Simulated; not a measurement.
# SnPbSe2: a closer look at a trial structure, part 2 of 2

This session takes a relaxed cell of SnPbSe2 and sets out to see whether it has a gap, which orbitals make up the states near it and how charge is shared, tighten the relaxation, compute its phonons and get its elastic tensor.

DFT PBE, scalar-relativistic, plane waves, PAW.

**5. Linear response at Γ**

Input file input.yaml:

```yaml
crystal:
  lattice:
    - [4.2410171029, 0.0, 0.0]
    - [-2.1205085514, 3.672828549, 0.0]
    - [0.0, 0.0, 7.541035948]
  atoms:
    - { symbol: Sn, position: [0.0, 0.0, 0.5] }
    - { symbol: Pb, position: [0.0, 0.0, 0.0] }
    - { symbol: Se, position: [0.3333333333, 0.6666666667, 0.2574356004] }
    - { symbol: Se, position: [0.6666666667, 0.3333333333, 0.7425643996] }
basis:
  ecutwfc: 420
kpoints:
  mp_grid: { grid: [12, 12, 6] }
hamiltonian:
  xc: pbe
scf:
  occupations: { method: fermi_dirac, width: 0.15 }
output:
  eigenvalues: true
phonons:
  method: dfpt
  eigenvectors: true
```

Launch:

```bash
$ dft run input.yaml --threads 1 --pin off --max-ram 3072MiB --backend cpu --events-out ev --progress --plain --runs-dir out
```

What it wrote:

```text
Warning: RAYON_NUM_THREADS=1 ignored (pool sized by the plan → 1); use --threads N
band count auto-derived: 37 (N_el = 60.0; filled up to band 30; 36 by the electrons, moments and atoms)
Engine: dft, aarch64-unknown-linux-gnu
Pseudopotentials: kind: paw
Pseudopotential: Sn, paw, valence charge 14, recommended cutoff 420 eV (normal), Sn.paw
Pseudopotential: Pb, paw, valence charge 14, recommended cutoff 420 eV (normal), Pb.paw
Pseudopotential: Se, paw, valence charge 16, recommended cutoff 420 eV (normal), Se.paw
Functional definition: PBE
  parameter kappa = 0.804
  parameter beta = 0.06672455060314922
  exchange = pbe_x(kappa = kappa, mu = beta*pi^2/3)
  correlation = pbe_c(beta = beta)
Crystal: 4 atoms, lattice volume = 117.463 Å³
Basis set: ecut = 420 eV, 2287 PW (Γ), exchange–correlation on 60×60×108 points (8 copies of the dense FFT grid, shifted against one another)
Bands: 37, of which v1, the nominal top of the filled ones, is band 30 counted from 1 (29 counted from 0)
Symmetry: 12 space group operations
k-points: 242 of 864 (irreducible under 2 space group operations, time reversal used)
Non-local potential: Sn, projectors of the file, l = 0: 2, l = 1: 2, l = 2: 2, l = 3: 2
Non-local potential: Pb, projectors of the file, l = 0: 2, l = 1: 2, l = 2: 2, l = 3: 2
Non-local potential: Se, projectors of the file, l = 0: 2, l = 1: 2, l = 2: 3, l = 3: 1
PAW form: soft (Blöchl's): semilocal exchange-correlation on the pseudo side does not see the compensation charge
PAW one-centre angular grid: Sn, 590 points (default); XC on 64 Gauss nodes
PAW one-centre angular grid: Pb, 590 points (default); XC on 64 Gauss nodes
PAW one-centre angular grid: Se, 590 points (default); XC on 64 Gauss nodes
Initial density: superposition of atomic densities (neutral atoms: chi_scale 0, normalization atom), corrected by the library's trained network
Initial wavefunctions: pseudopotential atomic-orbital guess
Functional: x = pbe(κ = 0.804, μ = 0.2195149727645171), c = pbe(β = 0.06672455060314922)
SCF iter   1: F=—  HF=-28870.566201 eV  |F-HF|=—  |Δ(HF+E_count)|=         —  Δρ=1.01e-3  dr2=4.14e-3  ethr=1.77e-3  ⟨swp⟩=7.9  Hψ=37834  notcnv=0
preconditioner: auto → LDOS  [metal: Δε(μ)=0.048 eV  Ē_g=15.738 eV  σ=0.150 eV  W_gap=0.08  n_scr=34 (ndim 8)  ℏωp=21.7 eV  f_vac=0.037  D(μ)=0.45/eV (n_scr^D=2)  β→1.0]
SCF iter   2: F=—  HF=-28870.566675 eV  |F-HF|=—  |Δ(HF+E_count)|=   4.73e-4  Δρ=1.15e-3  dr2=1.08e-2  ethr=6.90e-6  ⟨swp⟩=2.0  Hψ=18180  notcnv=0
SCF iter   3: F=—  HF=-28870.564482 eV  |F-HF|=—  |Δ(HF+E_count)|=   2.19e-3  Δρ=2.06e-4  dr2=1.04e-4  ethr=6.90e-6  ⟨swp⟩=2.0  Hψ=10664  notcnv=0
SCF iter   4: F=—  HF=-28870.564477 eV  |F-HF|=—  |Δ(HF+E_count)|=   5.21e-6  Δρ=1.30e-4  dr2=2.47e-5  ethr=1.74e-7  ⟨swp⟩=2.0  Hψ=16229  notcnv=0
SCF iter   5: F=—  HF=-28870.564465 eV  |F-HF|=—  |Δ(HF+E_count)|=   1.24e-5  Δρ=2.79e-5  dr2=9.67e-7  ethr=4.11e-8  ⟨swp⟩=2.0  Hψ=16211  notcnv=0
SCF iter   6: F=—  HF=-28870.564465 eV  |F-HF|=—  |Δ(HF+E_count)|=   1.06e-7  Δρ=5.95e-6  dr2=7.40e-8  ethr=1.61e-9  ⟨swp⟩=2.0  Hψ=13800  notcnv=0
SCF iter   7: F=—  HF=-28870.564465 eV  |F-HF|=—  |Δ(HF+E_count)|=   2.89e-8  Δρ=1.62e-6  dr2=2.02e-9  ethr=1.23e-10  ⟨swp⟩=2.0  Hψ=16230  notcnv=0
SCF iter   8: F=—  HF=-28870.564465 eV  |F-HF|=—  |Δ(HF+E_count)|=  1.35e-10  Δρ=2.78e-7  dr2=8.72e-11  ethr=3.36e-12  ⟨swp⟩=2.0  Hψ=16440  notcnv=0
SCF iter   9: F=-28870.564465 eV  HF=-28870.564465 eV  |F-HF|=0.00e0  |Δ(HF+E_count)|=  5.82e-11  Δρ=6.53e-8  dr2=5.13e-12  ethr=1.00e-12  ⟨swp⟩=6.1  Hψ=41297  notcnv=0
SCF 1 converged in 9 iterations: F = -28870.564465 eV  dr2 = 5.13e-12
DFPT response loops at Γ: preconditioner auto → Kerker (q_TF=auto, 2.439 Å⁻¹) (partly filled bands, converged f_vac=0.040); β = 1.00, the filter's whole step (`scf.mixing.beta` (0.50) is not read by the response loops under this deck's `scf.mixing.preconditioner`; to damp them name `kerker` or `kerker_dos`, under which they read `scf.mixing.beta`, and type it under 1.00, their step now; both keys bind the ground state too); Broyden in place of MSR1
the run's response loops start from zero, take more passes and end by a threshold: the memory limit or budget leaves too little room for the subspace of the ground state's own states beside the solves, or none could be made (phonons.method)
```

Wall time 15 min (1 thread of Arm Neoverse V1, shared host).

It was stopped at the time limit.

**6. Elastic constants, atoms relaxed**

input.yaml, as its differences from that of step 5:

```diff
@@ -19,5 +19,8 @@
 output:
+  forces: true
+  stress: true
   eigenvalues: true
-phonons:
-  method: dfpt
-  eigenvectors: true
+elastic:
+  mode: relaxed_ion
+  amplitude: 0.005
+  stencil: two_point
```

Launch:

```bash
$ dft run input.yaml --threads 1 --pin off --max-ram 3072MiB --backend cpu --events-out ev --progress --plain --runs-dir out
```

What it wrote:

```text
Warning: RAYON_NUM_THREADS=1 ignored (pool sized by the plan → 1); use --threads N
band count auto-derived: 39 (N_el = 60.0; filled up to band 30; 36 by the electrons, moments and atoms)
[... 10 set-up lines as earlier in the session ...]
Crystal: 4 atoms, lattice volume = 117.463 Å³
Basis set: ecut = 420 eV, 2287 PW (Γ), exchange–correlation on 60×60×108 points (8 copies of the dense FFT grid, shifted against one another)
Bands: 39, of which v1, the nominal top of the filled ones, is band 30 counted from 1 (29 counted from 0)
[... 2 set-up lines as earlier in the session ...]
k-points: 100 of 864
[... 10 set-up lines as earlier in the session ...]
SCF iter   1: F=—  HF=-28870.566034 eV  |F-HF|=—  |Δ(HF+E_count)|=         —  Δρ=1.02e-3  dr2=4.27e-3  ethr=1.77e-3  ⟨swp⟩=9.6  Hψ=18226  notcnv=0  defer=1
preconditioner: auto → LDOS  [metal: Δε(μ)=0.048 eV  Ē_g=16.693 eV  σ=0.150 eV  W_gap=0.08  n_scr=34 (ndim 8)  ℏωp=21.7 eV  f_vac=0.037  D(μ)=0.45/eV (n_scr^D=2)  β→1.0]
SCF iter   2: F=—  HF=-28870.566836 eV  |F-HF|=—  |Δ(HF+E_count)|=   8.02e-4  Δρ=1.20e-3  dr2=1.13e-2  ethr=7.11e-6  ⟨swp⟩=2.0  Hψ=7717  notcnv=0  defer=1
SCF iter   3: F=—  HF=-28870.564494 eV  |F-HF|=—  |Δ(HF+E_count)|=   2.34e-3  Δρ=2.25e-4  dr2=1.03e-4  ethr=7.11e-6  ⟨swp⟩=2.0  Hψ=4629  notcnv=0  defer=1
SCF iter   4: F=—  HF=-28870.564493 eV  |F-HF|=—  |Δ(HF+E_count)|=   1.41e-6  Δρ=1.55e-4  dr2=3.58e-5  ethr=1.71e-7  ⟨swp⟩=2.0  Hψ=6903  notcnv=0  defer=1
SCF iter   5: F=—  HF=-28870.564465 eV  |F-HF|=—  |Δ(HF+E_count)|=   2.73e-5  Δρ=4.49e-5  dr2=2.73e-6  ethr=5.97e-8  ⟨swp⟩=2.0  Hψ=5899  notcnv=0  defer=1
SCF iter   6: F=—  HF=-28870.564465 eV  |F-HF|=—  |Δ(HF+E_count)|=   4.33e-7  Δρ=9.09e-6  dr2=1.38e-7  ethr=4.56e-9  ⟨swp⟩=2.0  Hψ=5894  notcnv=0  defer=1
SCF iter   7: F=—  HF=-28870.564465 eV  |F-HF|=—  |Δ(HF+E_count)|=   1.18e-7  Δρ=2.83e-6  dr2=6.82e-9  ethr=2.31e-10  ⟨swp⟩=2.0  Hψ=6889  notcnv=0  defer=1
SCF iter   8: F=—  HF=-28870.564465 eV  |F-HF|=—  |Δ(HF+E_count)|=   4.74e-9  Δρ=3.42e-7  dr2=1.69e-10  ethr=1.14e-11  ⟨swp⟩=2.0  Hψ=6944  notcnv=0  defer=1
SCF iter   9: F=—  HF=-28870.564465 eV  |F-HF|=—  |Δ(HF+E_count)|=  2.15e-10  Δρ=1.30e-7  dr2=2.03e-11  ethr=2.82e-13 (applied; sched 1.00e-12)  ⟨swp⟩=2.0  Hψ=4982  notcnv=0  defer=9
SCF iter  10: F=—  HF=-28870.564465 eV  |F-HF|=—  |Δ(HF+E_count)|=  2.18e-11  Δρ=1.38e-8  dr2=2.02e-13  ethr=3.39e-14 (applied; sched 1.00e-12)  ⟨swp⟩=2.0  Hψ=6942  notcnv=0  defer=14
SCF iter  11: F=-28870.564465 eV  HF=-28870.564465 eV  |F-HF|=3.64e-12  |Δ(HF+E_count)|=  1.09e-11  Δρ=3.74e-9  dr2=1.53e-14  ethr=1.00e-12  ⟨swp⟩=5.8  Hψ=14287  notcnv=0
SCF 1 converged in 11 iterations: F = -28870.564465 eV  dr2 = 1.53e-14
relax step   1: F+E_penalty+E_count = -28870.56446481 eV  Δ(F+E_penalty+E_count) = +0.000e0 eV  max|allowed force component| = 4.814e-4 eV/Å  Δτ_max = 0.0000 Å  (11 SCF iters, accepted)
Initial density: handed on by an earlier stage of this run
Initial wavefunctions: pseudopotential atomic-orbital guess (no wavefunctions were taken with the density)
iter 1 solved again at ethr=2.42e-6 eV; its pass at ethr=3.10e-3 eV (dr2=1.45e-3 eV) is discarded
SCF iter   1: F=—  HF=-28870.564876 eV  |F-HF|=—  |Δ(HF+E_count)|=         —  Δρ=9.64e-4  dr2=1.46e-3  ethr=2.42e-6  ⟨swp⟩=2.0  Hψ=25615  notcnv=0
preconditioner: auto → LDOS  [metal: Δε(μ)=0.055 eV  Ē_g=16.695 eV  σ=0.150 eV  W_gap=0.09  n_scr=34 (ndim 8)  ℏωp=21.7 eV  f_vac=0.040  D(μ)=0.45/eV (n_scr^D=2)  β→1.0]
SCF iter   2: F=—  HF=-28870.565347 eV  |F-HF|=—  |Δ(HF+E_count)|=   4.72e-4  Δρ=8.18e-4  dr2=4.16e-3  ethr=2.42e-6  ⟨swp⟩=2.0  Hψ=6982  notcnv=0  recentre
SCF iter   3: F=—  HF=-28870.564486 eV  |F-HF|=—  |Δ(HF+E_count)|=   8.61e-4  Δρ=1.99e-4  dr2=6.36e-5  ethr=2.42e-6  ⟨swp⟩=2.0  Hψ=6917  notcnv=0
SCF iter   4: F=—  HF=-28870.564464 eV  |F-HF|=—  |Δ(HF+E_count)|=   2.23e-5  Δρ=1.94e-5  dr2=1.84e-7  ethr=1.06e-7  ⟨swp⟩=2.0  Hψ=6901  notcnv=0
SCF iter   5: F=—  HF=-28870.564465 eV  |F-HF|=—  |Δ(HF+E_count)|=   1.14e-6  Δρ=7.28e-6  dr2=8.33e-8  ethr=3.07e-10  ⟨swp⟩=2.0  Hψ=6987  notcnv=0
SCF iter   6: F=—  HF=-28870.564465 eV  |F-HF|=—  |Δ(HF+E_count)|=   1.90e-8  Δρ=1.65e-6  dr2=4.36e-9  ethr=1.39e-10  ⟨swp⟩=3.0  Hψ=7214  notcnv=0
SCF iter   7: F=—  HF=-28870.564465 eV  |F-HF|=—  |Δ(HF+E_count)|=  1.75e-10  Δρ=3.98e-7  dr2=2.15e-10  ethr=7.26e-12  ⟨swp⟩=2.0  Hψ=6904  notcnv=0
SCF iter   8: F=—  HF=-28870.564465 eV  |F-HF|=—  |Δ(HF+E_count)|=  6.91e-11  Δρ=5.77e-8  dr2=2.24e-12  ethr=3.58e-13 (applied; sched 1.00e-12)  ⟨swp⟩=2.0  Hψ=6893  notcnv=0
SCF iter   9: F=—  HF=-28870.564465 eV  |F-HF|=—  |Δ(HF+E_count)|=  7.28e-12  Δρ=9.41e-9  dr2=1.56e-13  ethr=3.74e-15 (applied; sched 1.00e-12)  ⟨swp⟩=2.0  Hψ=4809  notcnv=0
SCF iter  10: F=-28870.564465 eV  HF=-28870.564465 eV  |F-HF|=0.00e0  |Δ(HF+E_count)|=    0.00e0  Δρ=1.65e-9  dr2=5.95e-15  ethr=1.00e-12  ⟨swp⟩=4.0  Hψ=11435  notcnv=0
SCF 2 converged in 10 iterations: F = -28870.564465 eV  dr2 = 5.95e-15
relax step   2: F+E_penalty+E_count = -28870.56446483 eV  Δ(F+E_penalty+E_count) = -2.653e-8 eV  max|allowed force component| = 2.995e-4 eV/Å  Δτ_max = 0.0001 Å  (10 SCF iters, accepted)
Initial wavefunctions: those handed on with the density
iter 1 solved again at ethr=9.97e-12 eV; its pass at ethr=3.10e-3 eV (dr2=5.98e-9 eV) is discarded
SCF iter   1: F=—  HF=-28870.564475 eV  |F-HF|=—  |Δ(HF+E_count)|=         —  Δρ=1.94e-6  dr2=5.77e-9  ethr=9.97e-12  ⟨swp⟩=2.3  Hψ=18273  notcnv=0
preconditioner: auto → LDOS  [metal: Δε(μ)=0.053 eV  Ē_g=16.695 eV  σ=0.150 eV  W_gap=0.09  n_scr=34 (ndim 8)  ℏωp=21.7 eV  f_vac=0.040  D(μ)=0.45/eV (n_scr^D=2)  β→1.0]
SCF iter   2: F=—  HF=-28870.564465 eV  |F-HF|=—  |Δ(HF+E_count)|=   1.05e-5  Δρ=8.65e-7  dr2=3.80e-9  ethr=9.62e-12  ⟨swp⟩=2.0  Hψ=6914  notcnv=0
SCF iter   3: F=—  HF=-28870.564465 eV  |F-HF|=—  |Δ(HF+E_count)|=  7.97e-10  Δρ=2.52e-7  dr2=3.50e-10  ethr=6.33e-12  ⟨swp⟩=2.0  Hψ=4293  notcnv=0
SCF iter   4: F=—  HF=-28870.564465 eV  |F-HF|=—  |Δ(HF+E_count)|=  5.82e-11  Δρ=7.26e-8  dr2=2.99e-12  ethr=5.84e-13 (applied; sched 1.00e-12)  ⟨swp⟩=2.0  Hψ=4412  notcnv=0
SCF iter   5: F=—  HF=-28870.564465 eV  |F-HF|=—  |Δ(HF+E_count)|=  1.09e-11  Δρ=2.37e-8  dr2=6.21e-13  ethr=4.98e-15 (applied; sched 1.00e-12)  ⟨swp⟩=2.0  Hψ=6942  notcnv=0
SCF iter   6: F=-28870.564465 eV  HF=-28870.564465 eV  |F-HF|=1.09e-11  |Δ(HF+E_count)|=    0.00e0  Δρ=4.61e-9  dr2=1.38e-14  ethr=1.00e-12  ⟨swp⟩=3.0  Hψ=14693  notcnv=0
SCF 3 converged in 6 iterations: F = -28870.564465 eV  dr2 = 1.38e-14
relax step   3: F+E_penalty+E_count = -28870.56446485 eV  Δ(F+E_penalty+E_count) = -1.676e-8 eV  max|allowed force component| = 1.144e-8 eV/Å  Δτ_max = 0.0001 Å  (6 SCF iters, accepted)
[... 30 lines left out ...]
relax step   1: F+E_penalty+E_count = -28870.56383777 eV  Δ(F+E_penalty+E_count) = +0.000e0 eV  max|allowed force component| = 1.631e-2 eV/Å  Δτ_max = 0.0000 Å  (11 SCF iters, accepted)
[... 12 lines left out ...]
relax step   2: F+E_penalty+E_count = -28870.56391385 eV  Δ(F+E_penalty+E_count) = -7.608e-5 eV  max|allowed force component| = 5.076e-3 eV/Å  Δτ_max = 0.0035 Å  (9 SCF iters, accepted)
[... 9 lines left out ...]
relax step   3: F+E_penalty+E_count = -28870.56392184 eV  Δ(F+E_penalty+E_count) = -7.994e-6 eV  max|allowed force component| = 1.438e-4 eV/Å  Δτ_max = 0.0015 Å  (7 SCF iters, accepted)
SCF iter   1: F=—  HF=-28870.563932 eV  |F-HF|=—  |Δ(HF+E_count)|=         —  Δρ=1.78e-6  dr2=2.69e-9  ethr=4.12e-11  ⟨swp⟩=10.1  Hψ=49931  notcnv=0  defer=30
SCF iter   2: F=—  HF=-28870.563922 eV  |F-HF|=—  |Δ(HF+E_count)|=   1.06e-5  Δρ=6.53e-7  dr2=5.36e-10  ethr=4.49e-12  ⟨swp⟩=2.0  Hψ=18655  notcnv=0  defer=30
SCF iter   3: F=—  HF=-28870.563922 eV  |F-HF|=—  |Δ(HF+E_count)|=  1.56e-10  Δρ=1.24e-7  dr2=5.45e-11  ethr=8.93e-13 (applied; sched 1.00e-12)  ⟨swp⟩=2.2  Hψ=13018  notcnv=0  defer=30
SCF iter   4: F=—  HF=-28870.563922 eV  |F-HF|=—  |Δ(HF+E_count)|=  1.46e-11  Δρ=4.37e-8  dr2=8.67e-12  ethr=9.08e-14 (applied; sched 1.00e-12)  ⟨swp⟩=2.4  Hψ=13751  notcnv=0  defer=30
SCF iter   5: F=—  HF=-28870.563922 eV  |F-HF|=—  |Δ(HF+E_count)|=  3.64e-12  Δρ=1.88e-8  dr2=4.48e-13  ethr=1.44e-14 (applied; sched 1.00e-12)  ⟨swp⟩=2.0  Hψ=10772  notcnv=0  defer=30
SCF iter   6: F=-28870.563922 eV  HF=-28870.563922 eV  |F-HF|=3.64e-12  |Δ(HF+E_count)|=  3.64e-12  Δρ=4.23e-9  dr2=1.67e-14  ethr=1.00e-12  ⟨swp⟩=4.5  Hψ=28349  notcnv=0
SCF 8 converged in 6 iterations: F = -28870.563922 eV  dr2 = 1.67e-14
relax step   4: F+E_penalty+E_count = -28870.56392185 eV  Δ(F+E_penalty+E_count) = -7.582e-9 eV  max|allowed force component| = 4.211e-7 eV/Å  Δτ_max = 0.0000 Å  (6 SCF iters, accepted)
iter 1 solved again at ethr=1.00e-12 eV; its pass at ethr=3.10e-3 eV (dr2=1.23e-11 eV) is discarded
SCF iter   1: F=—  HF=-28870.563932 eV  |F-HF|=—  |Δ(HF+E_count)|=         —  Δρ=1.48e-7  dr2=1.27e-11  ethr=1.00e-12  ⟨swp⟩=2.2  Hψ=42104  notcnv=0
SCF iter   2: F=—  HF=-28870.563922 eV  |F-HF|=—  |Δ(HF+E_count)|=   1.06e-5  Δρ=1.82e-7  dr2=3.46e-11  ethr=2.12e-14 (applied; sched 1.00e-12)  ⟨swp⟩=3.0  Hψ=20495  notcnv=0
SCF iter   3: F=—  HF=-28870.563922 eV  |F-HF|=—  |Δ(HF+E_count)|=  1.09e-11  Δρ=8.90e-8  dr2=4.13e-12  ethr=5.77e-14 (applied; sched 1.00e-12)  ⟨swp⟩=2.0  Hψ=10752  notcnv=0
SCF iter   4: F=—  HF=-28870.563922 eV  |F-HF|=—  |Δ(HF+E_count)|=  7.28e-12  Δρ=6.54e-8  dr2=2.59e-12  ethr=6.88e-15 (applied; sched 1.00e-12)  ⟨swp⟩=1.0  Hψ=9438  notcnv=0
SCF iter   5: F=—  HF=-28870.563922 eV  |F-HF|=—  |Δ(HF+E_count)|=    0.00e0  Δρ=4.49e-8  dr2=1.17e-12  ethr=4.32e-15 (applied; sched 1.00e-12)  ⟨swp⟩=1.0  Hψ=9438  notcnv=0
SCF iter   6: F=—  HF=-28870.563922 eV  |F-HF|=—  |Δ(HF+E_count)|=    0.00e0  Δρ=2.79e-8  dr2=4.53e-13  ethr=1.94e-15 (applied; sched 1.00e-12)  ⟨swp⟩=1.0  Hψ=9438  notcnv=0
SCF iter   7: F=—  HF=-28870.563922 eV  |F-HF|=—  |Δ(HF+E_count)|=  3.64e-12  Δρ=1.64e-8  dr2=1.54e-13  ethr=7.55e-16 (applied; sched 1.00e-12)  ⟨swp⟩=1.0  Hψ=9444  notcnv=0
SCF iter   8: F=-28870.563922 eV  HF=-28870.563922 eV  |F-HF|=0.00e0  |Δ(HF+E_count)|=    0.00e0  Δρ=1.53e-9  dr2=1.29e-15  ethr=1.00e-12  ⟨swp⟩=4.0  Hψ=27394  notcnv=0
SCF 9 converged in 8 iterations: F = -28870.563922 eV  dr2 = 1.29e-15
Crystal: 4 atoms, lattice volume = 118.050 Å³
Basis set: ecut = 420 eV, 2303 PW (Γ), exchange–correlation on 60×60×108 points (8 copies of the dense FFT grid, shifted against one another)
```

Run time: 8.7 min. Hardware: 1 thread of Arm Neoverse V1, shared host.

The run hit its time limit, so its numbers aren't used.

**7. Results**

What follows sums up all 2 parts.

| quantity | value |
| --- | --- |
| gap | none (metal) |
| states at the Fermi level | 0.18 per eV per cell |
| Bader charges | Sn +0.88, Pb +0.85, Se -0.86 e |

What this shows: Bands cross the Fermi level: a metal at this level of theory. Of the projected weight within 0.25 eV of the Fermi level, the largest part is Se 4p (30 %) and Pb 6p (26 %). Charge transfer between the atoms is moderate (Bader charges up to 0.9 e). Unless an input says otherwise, spin-orbit coupling is left out, which matters for the bands of Pb.
